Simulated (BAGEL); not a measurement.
# BBrCl2 (bromodichloroborane) at HF/3-21G (density fitting with qzvpp-jkfit)

What is the vertical singlet–triplet gap of BBrCl2 (bromodichloroborane) at HF/3-21G (density fitting with qzvpp-jkfit)? 

The results are computed with BAGEL 1.2.2.

2 further runs of the same task are left out: 2 set aside as unsound or not needed.

**1. The system as given**

BBrCl2 has 4 atoms, charge 0, and is taken as a singlet. As SMILES, `ClB(Cl)Br`. Geometry: relaxed at PBE0-D4/def2-TZVP.

Bond lengths: Cl1–B2 1.735 Å, B2–Cl3 1.735 Å, B2–Br4 1.901 Å. Angles: Cl1–B2–Cl3 120.1°, Cl1–B2–Br4 119.9°, Cl3–B2–Br4 119.9°.

**2. A single-point energy at HF/3-21G (density fitting with qzvpp-jkfit)**

The input, input.json:

```json
{ "bagel" : [

{
  "title" : "molecule",
  "basis" : "3-21g",
  "df_basis" : "qzvpp-jkfit",
  "angstrom" : true,
  "geometry" : [
    { "atom" : "Cl", "xyz" : [    0.582100,    0.666000,    1.510800 ] },
    { "atom" : "B", "xyz" : [    0.037200,   -0.038100,    0.022100 ] },
    { "atom" : "Cl", "xyz" : [    0.444300,   -1.679200,   -0.365600 ] },
    { "atom" : "Br", "xyz" : [   -1.008100,    0.991100,   -1.187600 ] }
  ]
},
{ "title" : "hf" },
{ "title" : "print", "file" : "orbitals.molden", "orbitals" : true }

]}
```

The run is started by

```bash
$ BAGEL_NUM_THREADS=1 BAGEL input.json > input.out
```

What it wrote:

```text
* using 1 threads per process

  ===============================================================
  ===============================================================

  *** Geometry ***

  { "atom" : "Cl", "xyz" : [      1.100010,      1.258558,      2.854998 ] },
  { "atom" : "B", "xyz" : [      0.070298,     -0.071999,      0.041763 ] },
  { "atom" : "Cl", "xyz" : [      0.839605,     -3.173228,     -0.690884 ] },
  { "atom" : "Br", "xyz" : [     -1.905033,      1.872908,     -2.244239 ] },

  Number of auxiliary basis functions:      597

  Since a DF basis is specified, we compute 2- and 3-index integrals:
    o Being stored without compression. Storage requirement is 0.016 GB

  Number of basis functions:       57
  Number of electrons      :       74

    * METHOD: MOLECULE                             0.25

  *** RHF ***

  === Nuclear Repulsion ===
   351.4092291196

      * DIIS with orbital gradients will be used.

  === RHF iteration (3-21g) ===
      0      -3499.19359638          0.01240865           0.10
      1      -3499.25826690          0.00661355           0.09
      2      -3499.27527002          0.00071224           0.09
      3      -3499.27568425          0.00004722           0.09
      4      -3499.27568696          0.00001568           0.08
      5      -3499.27568723          0.00000495           0.08
      6      -3499.27568725          0.00000120           0.09
      7      -3499.27568726          0.00000022           0.09
      8      -3499.27568726          0.00000008           0.08
      9      -3499.27568726          0.00000003           0.09
     10      -3499.27568726          0.00000001           0.09
    * SCF iteration converged.

    * Permanent dipole moment:
           (    0.128925,    -0.126953,     0.148859) a.u.

    * METHOD: HF                                   1.17

    * METHOD: PRINT                                0.01

  ===============================================================
```

It took 1.6 s on 1 thread of Arm Neoverse V2, shared host.

**3. The triplet**

The input, hf.json:

```json
{ "bagel": [

{
  "title": "molecule",
  "basis": "3-21g",
  "df_basis": "qzvpp-jkfit",
  "angstrom": "true",
  "geometry": [
    { "atom": "Cl", "xyz": [    0.582100,    0.666000,    1.510800 ] },
    { "atom": "B", "xyz": [    0.037200,   -0.038100,    0.022100 ] },
    { "atom": "Cl", "xyz": [    0.444300,   -1.679200,   -0.365600 ] },
    { "atom": "Br", "xyz": [   -1.008100,    0.991100,   -1.187600 ] }
  ]
},
{ "title": "uhf", "nopen": 2 },
{ "title": "print", "file": "orbitals.molden", "orbitals": "true" }

]}
```

The run is started by

```bash
$ BAGEL_NUM_THREADS=1 BAGEL hf.json > hf.out
```

What it wrote:

```text
* using 1 threads per process

  ===============================================================
  ===============================================================

  *** Geometry ***

  { "atom" : "Cl", "xyz" : [      1.100010,      1.258558,      2.854998 ] },
  { "atom" : "B", "xyz" : [      0.070298,     -0.071999,      0.041763 ] },
  { "atom" : "Cl", "xyz" : [      0.839605,     -3.173228,     -0.690884 ] },
  { "atom" : "Br", "xyz" : [     -1.905033,      1.872908,     -2.244239 ] },

  Number of auxiliary basis functions:      597

  Since a DF basis is specified, we compute 2- and 3-index integrals:
    o Being stored without compression. Storage requirement is 0.016 GB

  Number of basis functions:       57
  Number of electrons      :       74

    * METHOD: MOLECULE                             0.25

  *** Open-shell HF ***

  === Nuclear Repulsion ===
   351.4092291196

      * DIIS with orbital gradients will be used.

  === UHF iteration (3-21g) ===
      0      -3499.01966448          0.01516722           0.19
      1      -3499.06659741          0.00659483           0.19
      2      -3499.07604098          0.00289580           0.18
      3      -3499.07890000          0.00136138           0.18
      4      -3499.08126337          0.00063877           0.18
      5      -3499.08193881          0.00018189           0.18
      6      -3499.08199531          0.00005614           0.18
      7      -3499.08199873          0.00002278           0.18
      8      -3499.08200053          0.00000387           0.18
      9      -3499.08200061          0.00000187           0.18
     10      -3499.08200063          0.00000050           0.18
     11      -3499.08200063          0.00000026           0.18
     12      -3499.08200063          0.00000011           0.18
     13      -3499.08200063          0.00000006           0.18
     14      -3499.08200063          0.00000003           0.18
     15      -3499.08200063          0.00000002           0.19
     16      -3499.08200063          0.00000001           0.19
     17      -3499.08200063          0.00000001           0.19
    * SCF iteration converged.

    * S^2 (UHF) is 2.0140

    * Permanent dipole moment:
           (    1.258843,    -1.239765,     1.456918) a.u.

    * METHOD: UHF                                  3.50

    * METHOD: PRINT                                0.01

  ===============================================================
```

Wall time 3.9 s (1 thread of Arm Neoverse V2, shared host).

**4. Summary of results**

At HF/3-21G (density fitting with qzvpp-jkfit):

| quantity | value |
| --- | --- |
| singlet: total energy | -3499.27569 Eh |
| singlet: dipole moment | 0.60 D |
| singlet: HOMO energy | -11.86 eV |
| singlet: LUMO energy | 1.54 eV |
| singlet: HOMO–LUMO gap | 13.40 eV |
| triplet: total energy | -3499.08200 Eh |
| triplet: dipole moment | 5.82 D |
| triplet: ⟨S²⟩ | 2.014 |
| vertical energy of the triplet above the singlet | 5.270 eV |

What this shows: At this shape the triplet lies 5.27 eV (122 kcal/mol) above the singlet.
